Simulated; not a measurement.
**LiI (Lithium Iodide) at HF/STO-3G**

Aim: the electronic atomisation energy of LiI (Lithium Iodide) at HF/STO-3G, from 3 runs. 

The calculation is run with an electronic-structure code.

35 further runs of the same task are left out: 4 that didn't finish, 31 set aside as unsound or not needed.

## 1. Starting point

The species is LiI (2 atoms), meant as a singlet with charge 0. As SMILES, `[Li][I]`. The bond length is the measured one.

Bond lengths: Li1–I2 2.392 Å.

## 2. A single-point energy at HF/STO-3G

Contents of job.yaml:

```yaml
basis:
  gaussian:
    orbitals: STO-3G
crystal:
  periodic: [false, false, false]
  atoms:
    - {symbol: Li, position_ang: [0.000000, 0.000000, 0.000000]}
    - {symbol: I, position_ang: [0.000000, 0.000000, 2.391924]}
hamiltonian:
  xc: hf
accuracy: high
```

Command:

```
$ dft run job.yaml --threads 1 --pin off --max-ram 2610MiB --events-out events.jsonl --progress --plain --runs-dir runs
```

What it wrote:

```text
Warning: RAYON_NUM_THREADS=1 ignored (pool sized by the plan → 1); use --threads N
Functional definition: HF
  name "HF"
  exchange = exact_x
  correlation = 0
404 factors; integrals over basis functions are off by at most 4.5e-9 eV
mean field evaluation 1: about -186618.0220 eV, gradient 9.0e0 eV
mean field evaluation 2: about -186618.0606 eV, gradient 9.1e0 eV
mean field evaluation 4: about -186618.9148 eV, gradient 3.3e-1 eV
mean field evaluation 8: about -186618.9157 eV, gradient 1.8e-3 eV
mean field -186618.91565307 eV, -6858.1186554062 hartree, gradient 5.7e-9 eV, S^2 0.000000; 0 other end points of the search recorded, 0 dependent functions left out
reference -186618.91565307 eV, -6858.1186554062 hartree; 28, 28 occupied and 4, 4 virtual orbitals, 404 factors
Total energy: -186618.91565307 eV, -6858.1186554062 hartree
```

Run time: 0.26 s. Hardware: 1 thread of Arm Neoverse V2, shared host.

## 3. The I atom at the same level

Contents of molecule.yaml:

```yaml
basis:
  gaussian:
    orbitals: STO-3G
crystal:
  periodic: [false, false, false]
  atoms:
    - {symbol: I, position_ang: [0.000000, 0.000000, 0.000000]}
total_charge: 0
magnetization:
  spin_polarized: true
  initial_magnetization: 1
hamiltonian:
  xc: hf
accuracy: high
```

Run the same way, it converges to -6850.67625 Eh (log not shown).

## 4. The Li atom at the same level

Contents of input.yaml:

```yaml
basis:
  gaussian:
    orbitals: STO-3G
crystal:
  periodic: [false, false, false]
  atoms:
    - {symbol: Li, position_ang: [0.000000, 0.000000, 0.000000]}
hamiltonian:
  xc: hf
magnetization:
  spin_polarized: true
  initial_magnetization: 1
accuracy: high
```

Run the same way, it converges to -7.31553 Eh (log not shown).

## 5. Results

Level: HF/STO-3G.

| quantity | value |
| --- | --- |
| molecule: total energy | -6858.11866 Eh |
| I atom: total energy | -6850.67625 Eh |
| I atom: ⟨S²⟩ | 0.750 |
| Li atom: total energy | -7.31553 Eh |
| Li atom: ⟨S²⟩ | 0.750 |
| electronic atomisation energy | 3.453 eV |

Taking the molecule apart into free atoms costs 3.45 eV (80 kcal/mol), before zero-point energy and without spin-orbit coupling. Hartree–Fock lacks the correlation of the bonding pairs, which as a rule makes this value much too low; in minimal bases other errors can mask that. In a minimal basis such a difference can be off by several eV, whatever the method. Relativity is left out (molecule) although the molecule holds a heavy atom. Relativity is left out (I atom) although the molecule holds a heavy atom.
